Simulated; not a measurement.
# Li2SbTeO6 (element-swapped structure): how the settings move a single-point run

How sensitive is a single-point run of Li2SbTeO6 (element-swapped structure) to its settings? A reference run comes first, then four runs with altered input.

Program: an electronic-structure code. Level of theory: reference: DFT r2SCAN, plane waves, PAW, scalar-relativistic, no spin polarisation. These are calculated values, not measurements.

**1. The system as given**

Symmetry: R3, No. 146, trigonal system. Conventional cell: a = 5.140 Å, b = 5.140 Å, c = 14.748 Å, α = 90.00°, β = 90.00°, γ = 120.00°. Around Li (site symmetry 3) lie 6 O at 2.11 to 2.41 Å. Li (site symmetry 3) has 6 O at 2.09 to 2.43 Å and 1 Te at 3.03 Å as nearest neighbours. Around Sb (site symmetry 3) lie 6 O at 1.93 to 1.99 Å. Te (site symmetry 3) has 6 O at 1.96 to 2.00 Å as nearest neighbours. Around O (site symmetry 1) lie 1 Sb at 1.93 Å and 1 Te at 2.00 Å and 1 Li at 2.11 Å. O (site symmetry 1) is surrounded by 1 Te at 1.96 Å and 1 Sb at 1.99 Å and 2 Li at 2.09 to 2.41 Å.

As a file:

```cif
data_structure
_symmetry_space_group_name_H-M 'P 1'
_symmetry_Int_Tables_number 1
_cell_length_a 5.1400
_cell_length_b 5.1400
_cell_length_c 5.7423
_cell_angle_alpha 116.587
_cell_angle_beta 116.587
_cell_angle_gamma 60.000
_cell_volume 112.48
loop_
_atom_site_label
_atom_site_type_symbol
_atom_site_fract_x
_atom_site_fract_y
_atom_site_fract_z
_atom_site_occupancy
Li1 Li 0.30167 0.30167 0.90501 1
Li2 Li 0.03233 0.03233 0.09699 1
Sb1 Sb 0.50701 0.50701 0.52103 1
Te1 Te 0.82695 0.82695 0.48085 1
O1 O 0.87300 0.61700 0.72500 1
O2 O 0.23500 0.87300 0.72500 1
O3 O 0.61700 0.23500 0.72500 1
O4 O 0.10300 0.45500 0.27500 1
O5 O 0.71700 0.10300 0.27500 1
O6 O 0.45500 0.71700 0.27500 1
```

**2. The reference run**

File input.yaml:

```yaml
crystal:
  lattice:
    - [2.570009, 4.451384, 0.0]
    - [-2.570009, 4.451384, 0.0]
    - [0.0, -2.967589, 4.916074]
  atoms:
    - { symbol: Li, position: [0.30167, 0.30167, 0.90501] }
    - { symbol: Li, position: [0.03233, 0.03233, 0.09699] }
    - { symbol: Sb, position: [0.50701, 0.50701, 0.52103] }
    - { symbol: Te, position: [0.82695, 0.82695, 0.48085] }
    - { symbol: O, position: [0.873, 0.617, 0.725] }
    - { symbol: O, position: [0.235, 0.873, 0.725] }
    - { symbol: O, position: [0.617, 0.235, 0.725] }
    - { symbol: O, position: [0.103, 0.455, 0.275] }
    - { symbol: O, position: [0.717, 0.103, 0.275] }
    - { symbol: O, position: [0.455, 0.717, 0.275] }
  symmetry: { tolerance: 0.0003 }
kpoints:
  mp_grid: { grid: [4, 4, 4], shift: [0, 0, 0] }
magnetization:
  spin_polarized: false
scf:
  occupations: { method: fermi_dirac }
hamiltonian:
  pseudopotentials: { kind: paw }
  xc: r2scan
basis:
  ecutwfc: 500
output:
  forces: true
  stress: true
  eigenvalues: true
  write_density: true
  write_potential: true
  elf: true
  volumetric_format: npy
```

Command:

```console
> dft run input.yaml --threads 1 --pin off --max-ram 2560MiB --backend cpu --events-out ev --progress --plain --runs-dir out
```

Log, cut to the lines that bear on the results:

```text
Warning: crystal.lattice misses the space group found at crystal.symmetry.tolerance 3.0e-4 in a digit that the deck types, which is why this is a warning: making the lattice exact moves one of its numbers by a whole unit of that number's last typed decimal, or more. The operation that it [...]
Warning: RAYON_NUM_THREADS=1 ignored (pool sized by the plan → 1); use --threads N
[...]
Pseudopotentials: kind: paw
Pseudopotential: Li, paw, valence charge 3, recommended cutoff 500 eV (meta_gga), Li.paw
Pseudopotential: Sb, paw, valence charge 15, recommended cutoff 500 eV (meta_gga), Sb.paw
Pseudopotential: Te, paw, valence charge 16, recommended cutoff 500 eV (meta_gga), Te.paw
Pseudopotential: O, paw, valence charge 6, recommended cutoff 500 eV (meta_gga), O.paw
Functional definition: r2SCAN
[...]
Crystal: 10 atoms, lattice volume = 112.481 Å³
Basis set: ecut = 500 eV, 2861 PW (Γ), exchange–correlation on 160×160×180 points (64 copies of the dense FFT grid, shifted against one another)
Bands: 47, of which v1, the nominal top of the filled ones, is band 37 counted from 1 (36 counted from 0)
Symmetry: 3 space group operations
Space group: R3 (ITA 146), of the structure as read, at distance tolerance 1.4e-3 Å
k-points: 14 of 64 (time reversal used)
[...]
SCF iter   1: F=—  HF=-17314.469419 eV  |F-HF|=—  |Δ(HF+E_count)|=         —  Δρ=1.04e-2  dr2=8.27e-2  dr2_τ=4.90e-1  ethr=1.77e-3  ⟨swp⟩=6.9  Hψ=3205  notcnv=0  defer=15
[...]
SCF iter   9: F=-17314.693941 eV  HF=-17314.693942 eV  |F-HF|=4.27e-8  |Δ(HF+E_count)|=   4.96e-8  Δρ=7.98e-6  dr2=5.91e-8  dr2_τ=2.57e-9  ethr=1.37e-10  ⟨swp⟩=16.6  Hψ=5255  notcnv=0
[...]
SCF converged after 9 iterations
Free energy (F): -17314.693941 eV
[...]
E sigma→0 (E₀):  -17314.651720 eV
Entropy (-TS):   -0.084443 eV (-8.444 meV/atom)
Fermi energy:    10.689664 eV
[...]
--- Forces (eV/Å), atoms counted from 1 ---
  atom   1  Li     0.00000000    -0.00000000    -0.08320375
  atom   2  Li     0.00000000     0.00000000     0.13388565
  atom   3  Sb    -0.00000000    -0.00000002    -0.45824002
  atom   4  Te     0.00000000    -0.00000002    -0.47867379
  atom   5  O      0.88944410     0.02742820     1.23409765
  atom   6  O     -0.46847553     0.75656715     1.23409763
  atom   7  O     -0.42096857    -0.78399522     1.23409768
  atom   8  O      1.28477587    -0.19068785    -0.93878782
[...]
--- Stress (GPa, compression-positive) ---
       18.776149      -0.000017       0.000000
        0.000017      18.776149      -0.000000
       -0.000000      -0.000000       9.337589
  P = ⅓ Tr σ = 15.6300 GPa (156.300 kbar)
--- Band table (eV; the first three rows and the last of 14) ---
[...]
```

Wall time 26 s (1 thread of Arm Neoverse V2, shared host); peak memory 0.72 GiB.

**3. Changed: occupations.method methfessel_paxton, occupations.width 0.3, lower_state_search light**

Changes to input.yaml since step 2:

```diff
@@ -22,3 +22,4 @@
 scf:
-  occupations: { method: fermi_dirac }
+  occupations: { method: methfessel_paxton, width: 0.3 }
+  lower_state_search: light
 hamiltonian:
@@ -32,5 +33 @@
   eigenvalues: true
-  write_density: true
-  write_potential: true
-  elf: true
-  volumetric_format: npy
```

Command:

```console
> dft run input.yaml --threads 1 --pin off --max-ram 2560MiB --backend cpu --events-out ev --progress --plain --runs-dir out
```

Log, cut to the lines that bear on the results:

```text
Warning: crystal.lattice misses the space group found at crystal.symmetry.tolerance 3.0e-4 in a digit that the deck types, which is why this is a warning: making the lattice exact moves one of its numbers by a whole unit of that number's last typed decimal, or more. The operation that it [...]
Warning: RAYON_NUM_THREADS=1 ignored (pool sized by the plan → 1); use --threads N
[...]
[... 6 set-up lines as earlier in the session ...]
[...]
Crystal: 10 atoms, lattice volume = 112.481 Å³
Basis set: ecut = 500 eV, 2861 PW (Γ), exchange–correlation on 160×160×180 points (64 copies of the dense FFT grid, shifted against one another)
[...]
SCF converged after 10 iterations
Stability not checked: this state was not tested for a lower state beside it, because cold or Methfessel-Paxton smearing, or corrected tetrahedra, fill the levels in a way that the test cannot read (fill_not_monotonic; see scf.lower_state_search)
Free energy (F): -17314.654484 eV
[...]
E sigma→0 (E₀):  -17314.647229 eV
Entropy (-TS):   -0.029018 eV (-2.902 meV/atom)
Fermi energy:    10.693488 eV
[...]
--- Forces (eV/Å), atoms counted from 1 ---
  atom   1  Li    -0.00000000    -0.00000000    -0.08314815
  atom   2  Li     0.00000000     0.00000000     0.13233954
  atom   3  Sb     0.00000000    -0.00000002    -0.45479760
  atom   4  Te     0.00000000    -0.00000002    -0.47743350
  atom   5  O      0.88034501     0.04637841     1.22172981
  atom   6  O     -0.48033735     0.73921200     1.22172979
  atom   7  O     -0.40000766    -0.78559028     1.22172984
  atom   8  O      1.26099693    -0.19041174    -0.92739545
[...]
--- Stress (GPa, compression-positive) ---
       18.774184      -0.000016       0.000000
        0.000016      18.774184      -0.000000
       -0.000000      -0.000000       9.263353
  P = ⅓ Tr σ = 15.6039 GPa (156.039 kbar)
--- Band table (eV; the first three rows and the last of 14) ---
[...]
```

It took 24 s on 1 thread of Arm Neoverse V2, shared host; peak memory 0.72 GiB.

Changing the smearing and search for lower states moves the energy by +0.4 meV/atom (σ→0 values), and the largest force goes from 1.60 to 1.58 eV/Å.

**4. A further run, with the input changed**

Changes to input.yaml since step 2:

```diff
@@ -23,2 +23,3 @@
   occupations: { method: fermi_dirac }
+  lower_state_search: standard
 hamiltonian:
@@ -36 +37,2 @@
   volumetric_format: npy
+total_charge: 1
```

Command:

```console
> dft run input.yaml --threads 1 --pin off --max-ram 2560MiB --backend cpu --events-out ev --progress --plain --runs-dir out
```

Log, cut to the lines that bear on the results:

```text
Warning: crystal.lattice misses the space group found at crystal.symmetry.tolerance 3.0e-4 in a digit that the deck types, which is why this is a warning: making the lattice exact moves one of its numbers by a whole unit of that number's last typed decimal, or more. The operation that it [...]
Warning: RAYON_NUM_THREADS=1 ignored (pool sized by the plan → 1); use --threads N
[...]
[... 6 set-up lines as earlier in the session ...]
[...]
Crystal: 10 atoms, lattice volume = 112.481 Å³
Basis set: ecut = 500 eV, 2861 PW (Γ), exchange–correlation on 160×160×180 points (64 copies of the dense FFT grid, shifted against one another)
[...]
SCF iter   8: F=-17324.909848 eV  HF=-17324.909848 eV  |F-HF|=2.90e-8  |Δ(HF+E_count)|=   5.91e-7  Δρ=7.42e-6  dr2=6.26e-8  dr2_τ=4.94e-9  ethr=1.39e-10  ⟨swp⟩=18.9  Hψ=5703  notcnv=0
[...]
SCF converged after 8 iterations
Free energy (F): -17324.909848 eV
[...]
E sigma→0 (E₀):  -17324.909848 eV
Entropy (-TS):   -0.000000 eV (-0.000 meV/atom)
Fermi energy:    7.709250 eV
[...]
--- Forces (eV/Å), atoms counted from 1 ---
  atom   1  Li    -0.00000000    -0.00000001    -0.19024866
  atom   2  Li     0.00000000     0.00000000     0.12983965
  atom   3  Sb    -0.00000000    -0.00000001    -0.27537405
  atom   4  Te     0.00000000    -0.00000000    -0.00578224
  atom   5  O      0.20659666     1.61083686     0.09227845
  atom   6  O     -1.49832397    -0.62650047     0.09227853
  atom   7  O      1.29172732    -0.98433638     0.09227854
  atom   8  O     -0.83808411    -0.45512285     0.02156982
[...]
--- Stress (GPa, compression-positive) ---
        7.612237      -0.000013       0.000000
        0.000013       7.612237      -0.000000
       -0.000000      -0.000000       3.675728
  P = ⅓ Tr σ = 6.3001 GPa (63.001 kbar)
--- Band table (eV; the first three rows and the last of 14) ---
[...]
```

Run time: 30 s. Hardware: 1 thread of Arm Neoverse V2, shared host; peak memory 0.72 GiB.

**5. A look at that input**

This run ends as converged, with warnings (structure snapped to symmetry). Its log warns: «crystal.lattice misses the space group found at crystal.symmetry.tolerance 3.0e-4 in a digit that the deck types ...»

In the input, total_charge is 1. The net charge is not the one intended, so the run treats another number of electrons.

To undo it: delete total_charge (the default then holds).

Total energies don't compare across a change of charge; the pressure goes from 15.6 to 6.3 GPa, a gap of 3.49 eV opens on the mesh and the largest force goes from 1.60 to 1.63 eV/Å. The search for lower states changed too.

**6. Changed: mp_grid.shift [0.5, 0.5, 0.5], preconditioner resta**

Changes to input.yaml since step 2:

```diff
@@ -18,3 +18,3 @@
 kpoints:
-  mp_grid: { grid: [4, 4, 4], shift: [0, 0, 0] }
+  mp_grid: { grid: [4, 4, 4], shift: [0.5, 0.5, 0.5] }
 magnetization:
@@ -23,2 +23,3 @@
   occupations: { method: fermi_dirac }
+  mixing: { preconditioner: resta }
 hamiltonian:
```

Command:

```console
> dft run input.yaml --threads 1 --pin off --max-ram 2560MiB --backend cpu --events-out ev --progress --plain --runs-dir out
```

Log, cut to the lines that bear on the results:

```text
Warning: crystal.lattice misses the space group found at crystal.symmetry.tolerance 3.0e-4 in a digit that the deck types, which is why this is a warning: making the lattice exact moves one of its numbers by a whole unit of that number's last typed decimal, or more. The operation that it [...]
Warning: crystal.symmetry: narrowed to the stabiliser of the k-point mesh — unitary ops 3 → 1; excluded 2 operations that carry a point of the 4×4×4 mesh (shift [0.5, 0.5, 0.5]) off the mesh (the run samples exactly the mesh kpoints.mp_grid names, as under crystal.symmetry.detect: false, [...]
Warning: RAYON_NUM_THREADS=1 ignored (pool sized by the plan → 1); use --threads N
[...]
[... 6 set-up lines as earlier in the session ...]
[...]
Crystal: 10 atoms, lattice volume = 112.481 Å³
[...]
Symmetry: 1 space group operations
k-points: 32 of 64 (time reversal used)
[...]
SCF iter   1: F=—  HF=-17314.467432 eV  |F-HF|=—  |Δ(HF+E_count)|=         —  Δρ=1.04e-2  dr2=8.33e-2  dr2_τ=4.90e-1  ethr=1.77e-3  ⟨swp⟩=7.0  Hψ=7346  notcnv=0  defer=42
[...]
SCF iter   8: F=-17314.692137 eV  HF=-17314.692137 eV  |F-HF|=9.99e-9  |Δ(HF+E_count)|=   3.37e-8  Δρ=8.61e-6  dr2=4.29e-8  dr2_τ=3.51e-9  ethr=1.37e-10  ⟨swp⟩=15.5  Hψ=12688  notcnv=0
[...]
SCF converged after 8 iterations
Free energy (F): -17314.692137 eV
[...]
E sigma→0 (E₀):  -17314.647569 eV
Entropy (-TS):   -0.089135 eV (-8.913 meV/atom)
Fermi energy:    10.694232 eV
[...]
--- Forces (eV/Å), atoms counted from 1 ---
  atom   1  Li     0.00001330     0.00006887    -0.08185000
  atom   2  Li     0.00034183    -0.00002875     0.13436935
  atom   3  Sb     0.00061279    -0.00042743    -0.46088562
  atom   4  Te    -0.00053511    -0.00043837    -0.48008362
  atom   5  O      0.89346734     0.01514136     1.24011605
  atom   6  O     -0.46072837     0.76732381     1.24118359
  atom   7  O     -0.43532069    -0.78215827     1.24058303
  atom   8  O      1.30161222    -0.18983215    -0.94444005
[...]
--- Stress (GPa, compression-positive) ---
       18.763599       0.001500       0.003561
        0.001525      18.762012      -0.002316
        0.003561      -0.002316       9.387089
  P = ⅓ Tr σ = 15.6376 GPa (156.376 kbar)
--- Band table (eV; the first three rows and the last of 32) ---
[...]
```

Wall time 48 s (1 thread of Arm Neoverse V2, shared host); peak memory 0.76 GiB.

Changing the k-point mesh and mixing hardly moves the energy: +0.2 meV/atom. Cost: 8 SCF cycles against 9, 48 s against 26 s.

**7. Variant: xc_grid 1**

Changes to input.yaml since step 2:

```diff
@@ -28,2 +28,3 @@
   ecutwfc: 500
+  xc_grid: 1
 output:
@@ -32,5 +33 @@
   eigenvalues: true
-  write_density: true
-  write_potential: true
-  elf: true
-  volumetric_format: npy
```

Command:

```console
> dft run input.yaml --threads 1 --pin off --max-ram 2560MiB --backend cpu --events-out ev --progress --plain --runs-dir out
```

Log, cut to the lines that bear on the results:

```text
Warning: crystal.lattice misses the space group found at crystal.symmetry.tolerance 3.0e-4 in a digit that the deck types, which is why this is a warning: making the lattice exact moves one of its numbers by a whole unit of that number's last typed decimal, or more. The operation that it [...]
Warning: RAYON_NUM_THREADS=1 ignored (pool sized by the plan → 1); use --threads N
[...]
[... 6 set-up lines as earlier in the session ...]
[...]
Crystal: 10 atoms, lattice volume = 112.481 Å³
Basis set: ecut = 500 eV, 2861 PW (Γ)
Bands: 47, of which v1, the nominal top of the filled ones, is band 37 counted from 1 (36 counted from 0)
[... 1 set-up line as earlier in the session ...]
[...]
SCF iter   9: F=-17314.694519 eV  HF=-17314.694519 eV  |F-HF|=5.19e-8  |Δ(HF+E_count)|=   2.93e-8  Δρ=7.99e-6  dr2=5.92e-8  dr2_τ=2.57e-9  ethr=1.37e-10  ⟨swp⟩=12.4  Hψ=3361  notcnv=0
[...]
SCF converged after 9 iterations
Free energy (F): -17314.694519 eV
[...]
E sigma→0 (E₀):  -17314.652297 eV
Entropy (-TS):   -0.084444 eV (-8.444 meV/atom)
Fermi energy:    10.689684 eV
[...]
--- Forces (eV/Å), atoms counted from 1 ---
  atom   1  Li    -0.00000000    -0.00000000    -0.08297786
  atom   2  Li    -0.00000000     0.00000000     0.13444930
  atom   3  Sb     0.00000000    -0.00000002    -0.45851306
  atom   4  Te     0.00000000    -0.00000002    -0.47647178
  atom   5  O      0.88972127     0.02821530     1.23546569
  atom   6  O     -0.46929577     0.75641363     1.23546566
  atom   7  O     -0.42042550    -0.78462881     1.23546572
  atom   8  O      1.28522562    -0.19226510    -0.93963655
[...]
--- Stress (GPa, compression-positive) ---
       18.777224      -0.000017       0.000000
        0.000017      18.777224      -0.000000
       -0.000000      -0.000000       9.344411
  P = ⅓ Tr σ = 15.6330 GPa (156.330 kbar)
--- Band table (eV; the first three rows and the last of 14) ---
[...]
```

It took 15 s on 1 thread of Arm Neoverse V2, shared host; peak memory 0.48 GiB.

Changing the numerical grids hardly moves the energy: -0.1 meV/atom.

**8. Comparison**

| run | ending | energy change | pressure (GPa) | gap (eV) | force (eV/Å) | cycles | time |
| --- | --- | --- | --- | --- | --- | --- | --- |
| reference | converged | 0 | 15.6 | 0.00 | 1.60 | 9 | 26 s |
| 1: occupations.method methfessel_paxton, occupations.width 0.3, lower_state_search light | converged | +0.4 meV/atom (σ→0) | 15.6 | 0.00 | 1.58 | 10 | 24 s |
| 2: lower_state_search standard, total_charge 1 | converged | not comparable | 6.3 | 3.49 | 1.63 | 8 | 30 s |
| 3: mp_grid.shift [0.5, 0.5, 0.5], preconditioner resta | converged | +0.2 meV/atom | 15.6 | 0.00 | 1.62 | 8 | 48 s |
| 4: xc_grid 1 | converged | -0.1 meV/atom | 15.6 | 0.00 | 1.60 | 9 | 15 s |

Times don't compare one to one where runs were asked for different outputs or read a saved state (see the inputs); cycles may leave out searches for a lower state.

Residual by cycle in the longest SCF loop of each run; runs are numbered as in the table. The quantity is the density residual dr2, in eV.

| cycle | reference | run 1 | run 2 | run 3 | run 4 |
| --- | --- | --- | --- | --- | --- |
| 1 | 0.0827 | 0.0816 | 0.79 | 0.0833 | 0.0827 |
| 2 | 0.0132 | 0.0126 | 0.177 | 0.0111 | 0.0132 |
| 3 | 0.00544 | 0.00559 | 0.00581 | 0.00258 | 0.00544 |
| 4 | 8.7e-4 | 0.00118 | 0.00125 | 0.0018 | 8.7e-4 |
| 5 | 5.0e-4 | 7.9e-4 | 1.1e-4 | 3.2e-5 | 5.0e-4 |
| 6 | 5.6e-5 | 1.0e-4 | 2.2e-5 | 1.5e-5 | 5.5e-5 |
| 7 | 2.4e-6 | 4.9e-6 | 7.1e-7 | 1.7e-6 | 2.4e-6 |
| 8 | 2.8e-7 | 5.4e-7 | 6.3e-8 | 4.3e-8 | 2.8e-7 |
| 9 | 5.9e-8 | 1.2e-7 | - | - | 5.9e-8 |
| 10 | - | 3.5e-8 | - | - | - |

**Reading.** The structure is not at rest: the sound run finds 16 GPa, so these are no properties of the relaxed crystal. 

Caveats on the reference run: it is run without spin, though an odd electron count or open d shells could carry moments; its mesh is coarse for a cell with so small a gap or none; the structure is made up and not relaxed.
